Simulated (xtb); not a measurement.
**C2H6OSSi (SMILES [SiH3]OC1CS1) at 4 levels**

Wanted: a comparison of 4 runs (GFN-FF, GFN2-xTB, GFN0-xTB, GFN1-xTB) of C2H6OSSi. 

The results are computed with xtb 6.7.1.

2 further runs of the same task are left out: 1 that didn't finish, 1 set aside as unsound or not needed.

### 1 Starting point

C2H6OSSi: 11 atoms, total charge 0, spin state singlet. As SMILES, `[SiH3]OC1CS1`. The shape is that of a GFN2-xTB optimisation. This is one conformer, not always the lowest.

Bond lengths: Si1–O2 1.629 Å, O2–C3 1.354 Å, C3–C4 1.483 Å, C3–S5 1.804 Å, C4–S5 1.803 Å, Si1–H6 1.466 Å, Si1–H7 1.464 Å, Si1–H8 1.451 Å, C3–H9 1.089 Å, C4–H10 1.082 Å, C4–H11 1.081 Å. Some angles: Si1–O2–C3 131.1°, O2–C3–C4 119.8°, O2–C3–S5 116.7°, C4–C3–S5 65.7°, C3–C4–S5 65.8°, C3–S5–C4 48.5°, O2–Si1–H6 110.3°, O2–Si1–H7 109.9°, O2–Si1–H8 98.5°, O2–C3–H9 114.2°.

### 2 Energy and forces at GFN-FF (run 1)

Contents of .CHRG:

```
0
```

Contents of .UHF:

```
0
```

Contents of start.xyz:

```xyz
11

Si    -1.23234000    -0.77403000     1.20532000
O     -0.58747000    -0.59476000    -0.27954000
C      0.05349000     0.45209000    -0.85197000
C      1.52458000     0.57965000    -0.71672000
S      0.97113000     0.11152000    -2.36776000
H     -0.20959000    -0.56253000     2.23354000
H     -2.30120000     0.20637000     1.40637000
H     -1.68604000    -2.14661000     1.07790000
H     -0.53565000     1.36705000    -0.89534000
H      2.03970000    -0.20331000    -0.17647000
H      1.96339000     1.56457000    -0.63535000
```

Launch:

```bash
$ xtb start.xyz --grad --gff -P 1 | tee out.txt
```

The log of the run:

```text
* xtb version 6.7.1
[...]
         ::                     SUMMARY                     ::
         :::::::::::::::::::::::::::::::::::::::::::::::::::::
         :: total energy              -1.459023910157 Eh    ::
         :: gradient norm              0.055421172569 Eh/a0 ::
         ::.................................................::
         :: bond energy               -1.525925423938 Eh    ::
         :: angle energy               0.052790943893 Eh    ::
         :: torsion energy             0.004258713086 Eh    ::
         :: repulsion energy           0.067572903632 Eh    ::
         :: electrostat energy        -0.052494789751 Eh    ::
         :: dispersion energy         -0.005677107892 Eh    ::
         :: HB energy                  0.000000000000 Eh    ::
         :: XB energy                  0.000000000000 Eh    ::
         :: bonded atm energy          0.000450850813 Eh    ::
         :: external energy            0.000000000000 Eh    ::
         :: add. restraining           0.000000000000 Eh    ::
         :: total charge              -0.000000000000 e     ::
[...]
molecular dipole:
                 x           y           z       tot (Debye)
 q only:        0.001       0.303       0.772       2.107
           -------------------------------------------------
          | TOTAL ENERGY               -1.459023910157 Eh   |
          | GRADIENT NORM               0.055421172569 Eh/α |
           -------------------------------------------------
########################################################################
[WARNING] Runtime exception occurred
-1- gfnff_setup: Could not read topology file.
########################################################################
[...]
```

Standard error:

```text
normal termination of xtb
```

Wall time 0.017 s (1 thread of Intel Xeon Platinum 8559C (Emerald Rapids), shared host).

### 3 Energy and gradient at GFN2-xTB (run 2)

Contents of geom.xyz:

```xyz
11

Si    -1.23234000    -0.77403000     1.20532000
O     -0.58747000    -0.59476000    -0.27954000
C      0.05349000     0.45209000    -0.85197000
C      1.52458000     0.57965000    -0.71672000
S      0.97113000     0.11152000    -2.36776000
H     -0.20959000    -0.56253000     2.23354000
H     -2.30120000     0.20637000     1.40637000
H     -1.68604000    -2.14661000     1.07790000
H     -0.53565000     1.36705000    -0.89534000
H      2.03970000    -0.20331000    -0.17647000
H      1.96339000     1.56457000    -0.63535000
```

Launch:

```bash
$ xtb --chrg 0 --gfn 2 --grad --json --parallel 1 -- geom.xyz > run.log
```

The log of the run:

```text
* xtb version 6.7.1
[...]
          :  # basis functions                  38          :
[...]
          :  # electrons                        30          :
[...]
          :  Hamiltonian                  GFN2-xTB          :
[...]
          :  net charge                          0          :
          :  unpaired electrons                  0          :
[...]
   *** convergence criteria satisfied after 12 iterations ***
[...]
         ::                     SUMMARY                     ::
         :::::::::::::::::::::::::::::::::::::::::::::::::::::
         :: total energy             -16.413380588046 Eh    ::
         :: gradient norm              0.000985685460 Eh/a0 ::
         :: HOMO-LUMO gap              3.666083775657 eV    ::
         ::.................................................::
         :: SCC energy               -16.553429939315 Eh    ::
         :: -> isotropic ES            0.035288423070 Eh    ::
         :: -> anisotropic ES          0.000763219604 Eh    ::
         :: -> anisotropic XC          0.005121151094 Eh    ::
         :: -> dispersion             -0.007235913966 Eh    ::
         :: repulsion energy           0.140049351269 Eh    ::
         :: add. restraining           0.000000000000 Eh    ::
         :: total charge               0.000000000000 e     ::
         :::::::::::::::::::::::::::::::::::::::::::::::::::::
[...]
        15        2.0000           -0.3701260             -10.0716 (HOMO)
        16                         -0.2353999              -6.4056 (LUMO)
[...]
          | TOTAL ENERGY              -16.413380588046 Eh   |
          | GRADIENT NORM               0.000985685460 Eh/α |
          | HOMO-LUMO GAP               3.666083775657 eV   |
           -------------------------------------------------
[...]
```

Standard error:

```text
normal termination of xtb
```

It took 0.034 s on 1 thread of Intel Xeon Platinum 8559C (Emerald Rapids), shared host.

Run 3 isn't shown in full; the table further down has it.

### 4 Energy and forces at GFN1-xTB (run 4)

.CHRG is that of step 2.

.UHF is that of step 2.

Contents of coord:

```
$coord
     -2.328785092421     -1.462704712244      2.277724692534  si
     -1.110157406434     -1.123933509882     -0.528254040878  o
      0.101081450406      0.854326283682     -1.609989966397  c
      2.881038655082      1.095379748139     -1.354404508042  c
      1.835169731408      0.210742257418     -4.474417928844  s
     -0.396067698460     -1.063027636886      4.220778888397  h
     -4.348637757989      0.389982780339      2.657654129890  h
     -3.186153835164     -4.056504996383      2.036935789734  h
     -1.012231798656      2.583350098670     -1.691947388422  h
      3.854474376399     -0.384200218398     -0.333479969213  h
      3.710269375829      2.956608802806     -1.200637493281  h
$end
```

Launch:

```bash
$ xtb coord --grad --json --gfn 1 -P 1 > run.log 2> xtb.err
```

The log of the run:

```text
* xtb version 6.7.1
[...]
          :  # basis functions                  44          :
[...]
          :  # electrons                        30          :
[...]
          :  Hamiltonian                  GFN1-xTB          :
[...]
          :  net charge                          0          :
          :  unpaired electrons                  0          :
[...]
   *** convergence criteria satisfied after 10 iterations ***
[...]
         ::                     SUMMARY                     ::
         :::::::::::::::::::::::::::::::::::::::::::::::::::::
         :: total energy             -17.767569644278 Eh    ::
         :: gradient norm              0.047850702339 Eh/a0 ::
         :: HOMO-LUMO gap              4.665572414495 eV    ::
         ::.................................................::
         :: SCC energy               -17.904955741737 Eh    ::
         :: -> electrostatic           0.035517673438 Eh    ::
         :: repulsion energy           0.141380344746 Eh    ::
         :: dispersion energy         -0.003994247287 Eh    ::
         :: halogen bond corr.         0.000000000000 Eh    ::
         :: add. restraining           0.000000000000 Eh    ::
         :: total charge              -0.000000000000 e     ::
         :::::::::::::::::::::::::::::::::::::::::::::::::::::
[...]
        15        2.0000           -0.3952772             -10.7560 (HOMO)
        16                         -0.2238205              -6.0905 (LUMO)
[...]
          | TOTAL ENERGY              -17.767569644278 Eh   |
          | GRADIENT NORM               0.047850702339 Eh/α |
          | HOMO-LUMO GAP               4.665572414495 eV   |
           -------------------------------------------------
[...]
```

Standard error:

```text
normal termination of xtb
```

Wall time 0.034 s (1 thread of Intel Xeon Platinum 8559C (Emerald Rapids), shared host).

### 5 Overview of the runs

| run | level | energy (Eh) | dipole moment (D) | dispersion energy (kJ/mol) | largest force (eV/Å) | wall time |
| --- | --- | --- | --- | --- | --- | --- |
| 1 | GFN-FF | -1.459024 | 2.11 | -14.91 | 1.732 | 0.017 s |
| 2 | GFN2-xTB | -16.413381 | 3.43 | -19.00 | 0.029 | 0.034 s |
| 3 | GFN0-xTB | -15.901514 | 3.21 | -8.14 | 1.246 | 0.03 s |
| 4 | GFN1-xTB | -17.767570 | 2.26 | -10.49 | 1.883 | 0.034 s |

### 6 Outcome

| quantity | value |
| --- | --- |
| run 4: total energy | -17.76757 Eh |
| run 4: dipole moment | 2.26 D |
| run 4: HOMO energy | -10.76 eV |
| run 4: LUMO energy | -6.09 eV |
| run 4: HOMO–LUMO gap | 4.67 eV |
| run 4: dispersion energy | -10.49 kJ/mol |
| run 4: largest force on an atom | 1.883 eV/Å |

**Reading.** The dipole moment (its size) runs from 2.11 D (GFN-FF) to 3.43 D (GFN2-xTB). Over runs 2, 3, 4 the HOMO–LUMO gap runs from 3.67 eV (GFN2-xTB) to 4.67 eV (GFN1-xTB). Force-field and semi-empirical energies have zeros of their own, so their totals don't compare. All runs together took 0.12 s, the longest 0.034 s.
